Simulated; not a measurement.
# HfBr3: a trial structure relaxed, part 3 of 3

Where does this trial cell of HfBr3 go when cell and atoms are let free?

DFT PBE, scalar-relativistic, plane waves, PAW.

### Step 4. Coarse relaxation, continued

The end of the coarse run is made exact in the group found at a tolerance of 0.06 Å and reduced to its primitive cell.

input.yaml

```yaml
crystal:
  lattice:
    - [5.287599347, 0.0, 0.0]
    - [0.0, 5.287599347, 0.0]
    - [0.0, 0.0, 5.287599347]
  atoms:
    - { symbol: Hf, position: [0.0, 0.0, 0.0] }
    - { symbol: Br, position: [0.0, 0.0, 0.5] }
    - { symbol: Br, position: [0.0, 0.5, 0.0] }
    - { symbol: Br, position: [0.5, 0.0, 0.0] }
basis:
  ecutwfc: 420
kpoints:
  mp_grid: { grid: [4, 4, 4] }
hamiltonian:
  xc: pbe
scf:
  occupations: { method: gaussian, width: 0.1 }
  lower_state_search: "off"
output:
  forces: true
  stress: true
  eigenvalues: true
relax:
  adjacent_minimum: "off"
  f_tol: 0.04
  max_steps: 70
  cell: { stress_tol: 0.4 }
```

Launch:

```console
$ dft run input.yaml --threads 1 --pin off --max-ram 2560MiB --backend cpu --events-out ev --progress --plain --runs-dir out
```

Standard output, cut to the lines that bear on the results:

```text
Warning: RAYON_NUM_THREADS=1 ignored (pool sized by the plan → 1); use --threads N
[...]
Pseudopotentials: kind: paw
Pseudopotential: Hf, paw, valence charge 26, recommended cutoff 420 eV (normal), Hf.paw
Pseudopotential: Br, paw, valence charge 7, recommended cutoff 420 eV (normal), Br.paw
Functional definition: PBE
[...]
Crystal: 4 atoms, lattice volume = 147.834 Å³
[...]
--- Relaxed structure (1 steps of the walk, 1 accepted, 1 SCFs on fresh bases) ---
  F+E_penalty+E_count = -24075.05404954 eV   max|allowed force component| = 4.391e-29 eV/Å   (the final SCF, on the basis selected at the relaxed cell)
  cell:  # Å, volume = 147.8344 Å³
    - [5.287599347, 0.0, 0.0]
    - [0.0, 5.287599347, 0.0]
    - [0.0, 0.0, 5.287599347]
  atoms:
    - { symbol: Hf, position: [0.0, 0.0, 0.0] }
    - { symbol: Br, position: [0.0, 0.0, 0.5] }
    - { symbol: Br, position: [0.0, 0.5, 0.0] }
    - { symbol: Br, position: [0.5, 0.0, 0.0] }
```

Wall time 21 s (1 thread of Intel Xeon at 2.50GHz (Skylake/Cascade Lake), shared host); peak memory 0.41 GiB.

Step by step:

```
step  E - E(step 1) (eV/cell)  largest force component (eV/Å)  pressure (GPa)  volume (Å³)
   1                   0.0000                          0.0000            0.16       147.83
   2                   0.0000                          0.0000            0.16       147.83
```

Step 1 is the start. Step 2 repeats the geometry before it on a plane-wave basis chosen anew for that cell, so its energy need not be comparable with the rows above.

|  | before | after | change |
| --- | --- | --- | --- |
| a (Å) | 5.288 | 5.288 | 0.0 % |
| b (Å) | 5.288 | 5.288 | 0.0 % |
| c (Å) | 5.288 | 5.288 | 0.0 % |
| volume (Å³/atom) | 36.96 | 36.96 | 0.0 % |
| shortest distance (Å) | 2.644 | 2.644 | 0.0 % |
| space group (0.01 Å) | Pm-3m | Pm-3m | same |

The run keeps the 48 symmetry operations of the start, so it could not have lowered the symmetry.

### Step 5. Final relaxation

The end of the coarse run is made exact in the group found at a tolerance of 0.06 Å and reduced to its primitive cell.

input.yaml, as its differences from that of step 4:

```diff
@@ -13,3 +13,3 @@
 kpoints:
-  mp_grid: { grid: [4, 4, 4] }
+  mp_grid: { grid: [10, 10, 10] }
 hamiltonian:
@@ -18,3 +18,2 @@
   occupations: { method: gaussian, width: 0.1 }
-  lower_state_search: "off"
 output:
@@ -25,4 +24,4 @@
   adjacent_minimum: "off"
-  f_tol: 0.04
-  max_steps: 70
-  cell: { stress_tol: 0.4 }
+  f_tol: 0.01
+  max_steps: 80
+  cell: { stress_tol: 0.05 }
```

Launch:

```console
$ dft run input.yaml --threads 1 --pin off --max-ram 2560MiB --backend cpu --events-out ev --progress --plain --runs-dir out
```

Standard output:

```text
Warning: RAYON_NUM_THREADS=1 ignored (pool sized by the plan → 1); use --threads N
[... 9 set-up lines as earlier in the session ...]
Crystal: 4 atoms, lattice volume = 147.834 Å³
Basis set: ecut = 420 eV, 2945 PW (Γ), exchange–correlation on 72×72×72 points (8 copies of the dense FFT grid, shifted against one another)
Bands: 29, of which v1, the nominal top of the filled ones, is band 24 counted from 1 (23 counted from 0)
Symmetry: 48 space group operations
Space group: Pm-3m (ITA 221), of the structure as read, at distance tolerance 5.3e-5 Å
k-points: 56 of 1000
[... 8 set-up lines as earlier in the session ...]
SCF iter   1: F=—  HF=-24075.156349 eV  |F-HF|=—  |Δ(HF+E_count)|=         —  Δρ=3.02e-3  dr2=1.51e-2  ethr=1.77e-3  ⟨swp⟩=6.4  Hψ=7052  notcnv=0
preconditioner: auto → LDOS  [metal: Δε(μ)=0.011 eV  Ē_g=11.840 eV  σ=0.100 eV  W_gap=0.06  n_scr=26 (ndim 8)  ℏωp=19.1 eV  f_vac=0.267  D(μ)=3.27/eV (n_scr^D=18)  β→1.0]
SCF iter   2: F=—  HF=-24075.154953 eV  |F-HF|=—  |Δ(HF+E_count)|=   1.40e-3  Δρ=1.24e-3  dr2=2.00e-3  ethr=3.21e-5  ⟨swp⟩=2.1  Hψ=3278  notcnv=0  defer=29
SCF iter   3: F=—  HF=-24075.154677 eV  |F-HF|=—  |Δ(HF+E_count)|=   2.76e-4  Δρ=3.23e-4  dr2=3.06e-4  ethr=4.26e-6  ⟨swp⟩=2.0  Hψ=2671  notcnv=0  defer=29
SCF iter   4: F=—  HF=-24075.154631 eV  |F-HF|=—  |Δ(HF+E_count)|=   4.61e-5  Δρ=1.59e-4  dr2=2.59e-5  ethr=6.52e-7  ⟨swp⟩=2.1  Hψ=2791  notcnv=0  defer=29
SCF iter   5: F=—  HF=-24075.154482 eV  |F-HF|=—  |Δ(HF+E_count)|=   1.49e-4  Δρ=8.06e-5  dr2=1.61e-5  ethr=5.50e-8  ⟨swp⟩=2.0  Hψ=2718  notcnv=0  defer=29
SCF iter   6: F=—  HF=-24075.154478 eV  |F-HF|=—  |Δ(HF+E_count)|=   4.24e-6  Δρ=4.08e-5  dr2=5.16e-6  ethr=3.42e-8  ⟨swp⟩=2.2  Hψ=2481  notcnv=0  defer=29
SCF iter   7: F=—  HF=-24075.154477 eV  |F-HF|=—  |Δ(HF+E_count)|=   9.26e-7  Δρ=1.07e-5  dr2=2.88e-7  ethr=1.10e-8  ⟨swp⟩=2.1  Hψ=2487  notcnv=0  defer=29
SCF iter   8: F=-24075.154477 eV  HF=-24075.154477 eV  |F-HF|=2.34e-9  |Δ(HF+E_count)|=   2.52e-8  Δρ=1.60e-6  dr2=4.48e-9  ethr=2.13e-10  ⟨swp⟩=9.3  Hψ=7765  notcnv=0
SCF 1 converged in 8 iterations: F = -24075.154477 eV  dr2 = 4.48e-9
relax step   1: F+E_penalty+E_count = -24075.15447696 eV  Δ(F+E_penalty+E_count) = +0.000e0 eV  max|allowed force component| = 7.642e-30 eV/Å  Δτ_max = 0.0000 Å  P = -0.115 GPa  Ω = 147.834 Å³  (8 SCF iters, dr2 threshold 1.00e-7 eV, accepted)
Crystal: 4 atoms, lattice volume = 147.231 Å³
Basis set: ecut = 420 eV, 2897 PW (Γ), exchange–correlation on 72×72×72 points (8 copies of the dense FFT grid, shifted against one another)
[... 2 set-up lines as earlier in the session ...]
iter 1 solved again at ethr=1.08e-6 eV; its pass at ethr=3.10e-3 eV (dr2=5.09e-4 eV) is discarded
SCF iter   1: F=—  HF=-24075.154920 eV  |F-HF|=—  |Δ(HF+E_count)|=         —  Δρ=3.02e-4  dr2=4.49e-4  ethr=1.08e-6  ⟨swp⟩=2.0  Hψ=8096  notcnv=0
preconditioner: auto → LDOS  [metal: Δε(μ)=0.011 eV  Ē_g=11.866 eV  σ=0.100 eV  W_gap=0.06  n_scr=26 (ndim 8)  ℏωp=19.1 eV  f_vac=0.264  D(μ)=3.26/eV (n_scr^D=18)  β→1.0]
SCF iter   2: F=—  HF=-24075.154781 eV  |F-HF|=—  |Δ(HF+E_count)|=   1.39e-4  Δρ=1.71e-4  dr2=5.56e-5  ethr=9.55e-7  ⟨swp⟩=2.1  Hψ=2007  notcnv=0
SCF iter   3: F=—  HF=-24075.154648 eV  |F-HF|=—  |Δ(HF+E_count)|=   1.33e-4  Δρ=7.78e-5  dr2=1.94e-5  ethr=1.18e-7  ⟨swp⟩=2.6  Hψ=2912  notcnv=0
SCF iter   4: F=—  HF=-24075.154644 eV  |F-HF|=—  |Δ(HF+E_count)|=   3.79e-6  Δρ=2.35e-5  dr2=6.72e-7  ethr=4.13e-8  ⟨swp⟩=2.5  Hψ=3012  notcnv=0
SCF iter   5: F=—  HF=-24075.154644 eV  |F-HF|=—  |Δ(HF+E_count)|=   3.29e-7  Δρ=9.05e-6  dr2=1.11e-7  ethr=1.43e-9  ⟨swp⟩=2.0  Hψ=2952  notcnv=0
SCF iter   6: F=-24075.154644 eV  HF=-24075.154644 eV  |F-HF|=3.39e-9  |Δ(HF+E_count)|=   1.32e-7  Δρ=1.98e-6  dr2=4.92e-9  ethr=7.03e-11  ⟨swp⟩=5.8  Hψ=7027  notcnv=0
SCF 2 converged in 6 iterations: F = -24075.154644 eV  dr2 = 4.92e-9
relax step   2: F+E_penalty+E_count = -24075.15464393 eV  Δ(F+E_penalty+E_count) = -1.670e-4 eV  max|allowed force component| = 2.011e-30 eV/Å  Δτ_max = 0.0000 Å  P = +0.054 GPa  Ω = 147.231 Å³  energy of the carried Pulay correction = +5.075e-5 eV  (6 SCF iters, dr2 threshold 3.30e-8 eV, accepted)
Crystal: 4 atoms, lattice volume = 147.423 Å³
iter 1 solved again at ethr=1.11e-7 eV; its pass at ethr=3.10e-3 eV (dr2=5.21e-5 eV) is discarded
SCF iter   1: F=—  HF=-24075.154804 eV  |F-HF|=—  |Δ(HF+E_count)|=         —  Δρ=9.60e-5  dr2=4.60e-5  ethr=1.11e-7  ⟨swp⟩=2.0  Hψ=8092  notcnv=0
preconditioner: auto → LDOS  [metal: Δε(μ)=0.011 eV  Ē_g=11.863 eV  σ=0.100 eV  W_gap=0.06  n_scr=26 (ndim 8)  ℏωp=19.1 eV  f_vac=0.265  D(μ)=3.26/eV (n_scr^D=18)  β→1.0]
SCF iter   2: F=—  HF=-24075.154665 eV  |F-HF|=—  |Δ(HF+E_count)|=   1.39e-4  Δρ=5.42e-5  dr2=5.58e-6  ethr=9.79e-8  ⟨swp⟩=2.0  Hψ=2000  notcnv=0
SCF iter   3: F=—  HF=-24075.154660 eV  |F-HF|=—  |Δ(HF+E_count)|=   4.83e-6  Δρ=2.43e-5  dr2=1.78e-6  ethr=1.19e-8  ⟨swp⟩=2.6  Hψ=2812  notcnv=0
SCF iter   4: F=—  HF=-24075.154660 eV  |F-HF|=—  |Δ(HF+E_count)|=   3.01e-7  Δρ=6.55e-6  dr2=7.49e-8  ethr=3.80e-9  ⟨swp⟩=2.1  Hψ=2115  notcnv=0
SCF iter   5: F=—  HF=-24075.154660 eV  |F-HF|=—  |Δ(HF+E_count)|=   1.51e-8  Δρ=1.97e-6  dr2=3.62e-9  ethr=1.54e-11  ⟨swp⟩=3.9  Hψ=7679  notcnv=0
SCF iter   6: F=-24075.154660 eV  HF=-24075.154660 eV  |F-HF|=1.22e-9  |Δ(HF+E_count)|=   4.42e-9  Δρ=6.75e-7  dr2=6.48e-10  ethr=7.71e-12  ⟨swp⟩=4.8  Hψ=5891  notcnv=0
SCF 3 converged in 6 iterations: F = -24075.154660 eV  dr2 = 6.48e-10
relax step   3: F+E_penalty+E_count = -24075.15465980 eV  Δ(F+E_penalty+E_count) = -1.587e-5 eV  max|allowed force component| = 1.997e-30 eV/Å  Δτ_max = 0.0000 Å  P = -0.000 GPa  Ω = 147.423 Å³  energy of the carried Pulay correction = +3.458e-5 eV  (6 SCF iters, dr2 threshold 7.25e-9 eV, accepted)
Initial wavefunctions: pseudopotential atomic-orbital guess (no wavefunctions were taken with the density)
iter 1 solved again at ethr=3.29e-7 eV; its pass at ethr=3.10e-3 eV (dr2=1.55e-4 eV) is discarded
SCF iter   1: F=—  HF=-24075.154747 eV  |F-HF|=—  |Δ(HF+E_count)|=         —  Δρ=4.26e-6  dr2=1.86e-8  ethr=3.29e-7  ⟨swp⟩=4.0  Hψ=12294  notcnv=0
eigensolver tolerance schedule: the retry pair's looser diagonalisation over-reported the residual by 8284.98 of it (diagonalisation noise at 7.25 of the residual, at the tolerance the schedule requests for it); recorded, not acted on — ethr = c·dr2/N_el stays at c = 1.0e-1
SCF iter   2: F=—  HF=-24075.154622 eV  |F-HF|=—  |Δ(HF+E_count)|=   1.26e-4  Δρ=4.05e-6  dr2=1.05e-8  ethr=3.97e-11  ⟨swp⟩=3.8  Hψ=4478  notcnv=0
SCF iter   3: F=—  HF=-24075.154622 eV  |F-HF|=—  |Δ(HF+E_count)|=  1.93e-10  Δρ=1.99e-6  dr2=2.95e-9  ethr=2.24e-11  ⟨swp⟩=2.0  Hψ=2744  notcnv=0
SCF iter   4: F=—  HF=-24075.154622 eV  |F-HF|=—  |Δ(HF+E_count)|=  9.20e-10  Δρ=1.20e-6  dr2=8.71e-10  ethr=6.28e-12  ⟨swp⟩=2.0  Hψ=2720  notcnv=0
SCF iter   5: F=—  HF=-24075.154622 eV  |F-HF|=—  |Δ(HF+E_count)|=  9.17e-10  Δρ=1.71e-7  dr2=7.26e-11  ethr=1.85e-12  ⟨swp⟩=2.0  Hψ=2712  notcnv=0
SCF iter   6: F=-24075.154622 eV  HF=-24075.154622 eV  |F-HF|=1.82e-11  |Δ(HF+E_count)|=  1.09e-11  Δρ=1.11e-7  dr2=1.87e-11  ethr=1.00e-12  ⟨swp⟩=5.2  Hψ=5943  notcnv=0
SCF 4 converged in 6 iterations: F = -24075.154622 eV  dr2 = 1.87e-11
relax step   4: F+E_penalty+E_count = -24075.15462179 eV  Δ(F+E_penalty+E_count) = +3.801e-5 eV  max|allowed force component| = 1.890e-31 eV/Å  Δτ_max = 0.0000 Å  P = -0.000 GPa  Ω = 147.423 Å³  stress off target by 7.76e-5 GPa  SCF on the basis re-selected at this cell (its energy is not comparable with the rows above)  (6 SCF iters)
basis re-selected at this cell: Δ(F+E_penalty+E_count) = +3.801e-5 eV, ΔP = +0.000 GPa vs the last step (what re-selecting the basis moved, of the pressure what is left beyond the Pulay correction that the steps carried, after the strain that the cell walked since its last selection, with what the two solves' SCF thresholds leave and, on support functions, any second-order correction that the steps lacked; it is no measure of the basis error at this ecutwfc). This SCF's stress stands 7.76e-5 GPa from its target on what of the cell is left free (relax.cell.stress_tol is 5.00e-2 GPa) and its largest allowed force component is 1.89e-31 eV/Å (relax.f_tol is 1.00e-2 eV/Å): within both
SCF converged after 6 iterations
Free energy (F): -24075.154622 eV
Harris-Foulkes:  -24075.154622 eV  (|F-HF|=1.82e-11)
Internal energy: -24075.138297 eV  (E = F + TS)
E sigma→0 (E₀):  -24075.146459 eV
Entropy (-TS):   -0.016325 eV (-4.081 meV/atom)
Fermi energy:    5.475924 eV
--- Per-component energies (eV) ---
  E_band       = -452.671394
  E_kinetic    = 821.286680
  E_local      = -10034.328245  (includes V_loc(G=0)·N_el)
  E_nonlocal   = -1034.278877
  E_hartree    = 4487.566362
  E_xc         = -1091.560914
  E_vxc        = -574.445632  (∫ρ·V_xc dr)
  E_paw        = -13665.114129  (= ΣΔE_a)
  E_vpaw       = 1393.962329  (= ΣTr[D̂ρ^β])
  E_aug_tail   = -0.000002  (compensation charges beyond the density's cutoff)
  E_ewald      = -3558.709172
  E_smearing   = -0.016325  (= −TS)
  E_closure    = 0.000000  (closes the sum)
  Σ components = -24075.154622   (vs F -24075.154622, Δ=0.00e0)
--- Forces (eV/Å), atoms counted from 1 ---
  atom   1  Hf     0.00000000     0.00000000     0.00000000
  atom   2  Br    -0.00000000     0.00000000     0.00000000
  atom   3  Br     0.00000000     0.00000000     0.00000000
  atom   4  Br     0.00000000    -0.00000000    -0.00000000
  max |Σ_I F_I| component: 3.45e-31 eV/Å
--- Stress (GPa, compression-positive) ---
       -0.000078      -0.000000      -0.000000
       -0.000000      -0.000078       0.000000
       -0.000000       0.000000      -0.000078
  P = ⅓ Tr σ = -0.0001 GPa (-0.001 kbar)
--- Band table (eV; the first three rows and the last of 56) ---
  k-point 0: bands = ["-58.6222", "-27.2951", "-27.2951", "-27.2951", "-11.6350", "-11.0160", "-11.0160", "-8.5976", "-8.5976", "-8.5976", "-8.5736", "-8.5736", "-8.5736", "-8.5568", "-0.3416", "-0.3416", "-0.3416", "1.6558", "1.6558", "1.6558", "1.8727", "1.8727", "1.8727", "4.8200", "4.8200", "4.8200", "6.4263", "6.4263", "6.5322"]
  k-point 1: bands = ["-58.6222", "-27.2958", "-27.2951", "-27.2951", "-11.6165", "-11.0155", "-11.0142", "-8.5976", "-8.5976", "-8.5948", "-8.5736", "-8.5735", "-8.5735", "-8.5568", "-0.4444", "-0.3245", "-0.3245", "1.5941", "1.5941", "1.6406", "1.6961", "1.8368", "1.8368", "4.8233", "4.9787", "4.9787", "6.4270", "6.4793", "6.9188"]
  k-point 2: bands = ["-58.6222", "-27.2975", "-27.2951", "-27.2951", "-11.5678", "-11.0144", "-11.0091", "-8.5975", "-8.5975", "-8.5871", "-8.5736", "-8.5733", "-8.5733", "-8.5568", "-0.7265", "-0.2748", "-0.2748", "1.3627", "1.3943", "1.3943", "1.6014", "1.8045", "1.8045", "4.8322", "5.3802", "5.3802", "6.4287", "6.4926", "8.0006"]
  k-point 55: bands = ["-58.6222", "-27.3015", "-27.3015", "-27.3015", "-10.9778", "-10.9778", "-10.9778", "-8.5721", "-8.5721", "-8.5721", "-8.5618", "-8.5618", "-8.5618", "-8.5569", "-2.6395", "-0.8405", "-0.8405", "-0.2123", "-0.2123", "-0.2123", "2.4589", "2.4589", "2.4589", "7.2777", "7.2777", "7.2777", "8.9521", "9.7126", "9.7126"]
--- Relaxed structure (3 steps of the walk, 3 accepted, 1 SCFs on fresh bases) ---
  F+E_penalty+E_count = -24075.15462179 eV   max|allowed force component| = 1.890e-31 eV/Å   (the final SCF, on the basis selected at the relaxed cell)
  cell:  # Å, volume = 147.4233 Å³
    - [5.282692661519903, -3.209883240645393e-34, 9.629649721936178e-35]
    - [-3.209883240645393e-34, 5.282692661519903, 1.6049416203226962e-35]
    - [4.814824860968089e-35, 1.6049416203226962e-35, 5.282692661519903]
  atoms:
    - { symbol: Hf, position: [1.4079730826884224e-37, -4.742646175080714e-38, 2.9641538596680766e-39] }
    - { symbol: Br, position: [-8.44783849982974e-38, -6.521138490570976e-38, 0.5] }
    - { symbol: Br, position: [-1.3190484673641768e-37, 0.5, -8.892461574863361e-39] }
    - { symbol: Br, position: [0.5, 1.3635107752308412e-37, -2.964153857598993e-39] }
```

Wall time 2.7 min (1 thread of Intel Xeon at 2.50GHz (Skylake/Cascade Lake), shared host); peak memory 0.52 GiB.

Step by step:

| step | E - E(step 1) (eV/cell) | largest force component (eV/Å) | pressure (GPa) | volume (Å³) |
| --- | --- | --- | --- | --- |
| 1 | 0.0000 | 0.0000 | -0.11 | 147.83 |
| 2 | -0.0002 | 0.0000 | 0.05 | 147.23 |
| 3 | -0.0002 | 0.0000 | 0.00 | 147.42 |
| 4 | -0.0001 | 0.0000 | 0.00 | 147.42 |

Step 1 is the start. Step 4 repeats the geometry before it on a plane-wave basis chosen anew for that cell, so its energy need not be comparable with the rows above.

|  | before | after | change |
| --- | --- | --- | --- |
| a (Å) | 5.288 | 5.283 | -0.1 % |
| b (Å) | 5.288 | 5.283 | -0.1 % |
| c (Å) | 5.288 | 5.283 | -0.1 % |
| volume (Å³/atom) | 36.96 | 36.86 | -0.3 % |
| shortest distance (Å) | 2.644 | 2.641 | -0.1 % |
| space group (0.01 Å) | Pm-3m | Pm-3m | same |

Forces and stress were held to the start's 48 operations: a distortion of lower symmetry was not tested.

### Step 6. Variant: ecutwfc 550 eV, hubbard.sites [{species: Hf, l: d, u_eff: 2.0}], hubbard.double_counting fll

input.yaml

```yaml
crystal:
  lattice:
    - [5.2826926615, 0.0, 0.0]
    - [0.0, 5.2826926615, 0.0]
    - [0.0, 0.0, 5.2826926615]
  atoms:
    - { symbol: Hf, position: [0.0, 0.0, 0.0] }
    - { symbol: Br, position: [0.0, 0.0, 0.5] }
    - { symbol: Br, position: [0.0, 0.5, 0.0] }
    - { symbol: Br, position: [0.5, 0.0, 0.0] }
basis:
  ecutwfc: "550 eV"
kpoints:
  mp_grid: { grid: [10, 10, 10] }
hamiltonian:
  xc: pbe
  hubbard: { sites: [{ species: Hf, l: d, u_eff: 2.0 }], double_counting: fll }
scf:
  occupations: { method: gaussian, width: 0.1 }
output:
  forces: true
  eigenvalues: true
  stress: true
```

Launch:

```console
$ dft run input.yaml --threads 1 --pin off --max-ram 2560MiB --backend cpu --events-out ev --progress --plain --runs-dir out
```

Standard output, cut to the lines that bear on the results:

```text
Warning: RAYON_NUM_THREADS=1 ignored (pool sized by the plan → 1); use --threads N
Hf: projections on atomic orbitals take those of the free atom [Kr 4d10] 4f14 5s2 5p6 5d2 6s2, of charge +0.00 (hamiltonian.pseudopotentials.projection_atoms); the dataset's partial waves leave at most 4.9e-5 of an orbital's norm unspanned inside its sphere
[...]
  atom   1  Hf     0.00000000     0.00000000    -0.00000000
  atom   2  Br    -0.00000000    -0.00000000     0.00000000
  atom   3  Br    -0.00000000    -0.00000000     0.00000000
  atom   4  Br     0.00000000     0.00000000    -0.00000000
[...]
--- Stress (GPa, compression-positive) ---
        0.741972       0.000000       0.000000
       -0.000000       0.741972       0.000000
        0.000000       0.000000       0.741972
  P = ⅓ Tr σ = 0.7420 GPa (7.420 kbar)
--- Band table (eV; the first three rows and the last of 56) ---
[...]
Occupation matrices written to <dir>
```

It took 83 s on 1 thread of Intel Xeon at 2.50GHz (Skylake/Cascade Lake), shared host; peak memory 0.8 GiB.

| run | ending | energy change | pressure (GPa) | gap (eV) | force (eV/Å) | cycles | time |
| --- | --- | --- | --- | --- | --- | --- | --- |
| step 5 | converged | 0 | 0.0 | 0.00 | 0.00 | - | 2.7 min |
| variant | converged | +513.2 meV/atom (U changed: no physical gain or loss) | 0.7 | 0.00 | 0.00 | 11 | 83 s |

Changing the cutoff and Hubbard U moves the energy by +513.2 meV/atom, and the pressure goes from 0.0 to 0.7 GPa. The U term adds an energy of its own, so the shift says nothing about which run is better.

### Step 7. What came out

The summary covers parts 1 to 3. Changes of volume or cell count from the first structure of part 1.

| quantity | value |
| --- | --- |
| symmetry at the end (tolerance 0.05 Å) | space group Pm-3m (No. 221) |
| conventional cell | a = 5.283 Å, b = 5.283 Å, c = 5.283 Å, α = 90.00°, β = 90.00°, γ = 90.00° |
| volume | 36.86 Å³/atom |
| energy over the elements | -1.06 eV/atom |
| gap on the mesh | none (metal) |

In words: The symmetry goes from space group P4/mmm (No. 123) to space group Pm-3m (No. 221), and the volume per atom grows by 5.1 % from the first guess. It lies below the elements, which doesn't yet make it stable: competing phases were not computed in this session. No finished test with a distortion of lower symmetry is shown, so the end may be a saddle point. Spin-orbit coupling is left out for Hf. The final runs have no spin polarisation, so no magnetic state was tried and one may lie lower.
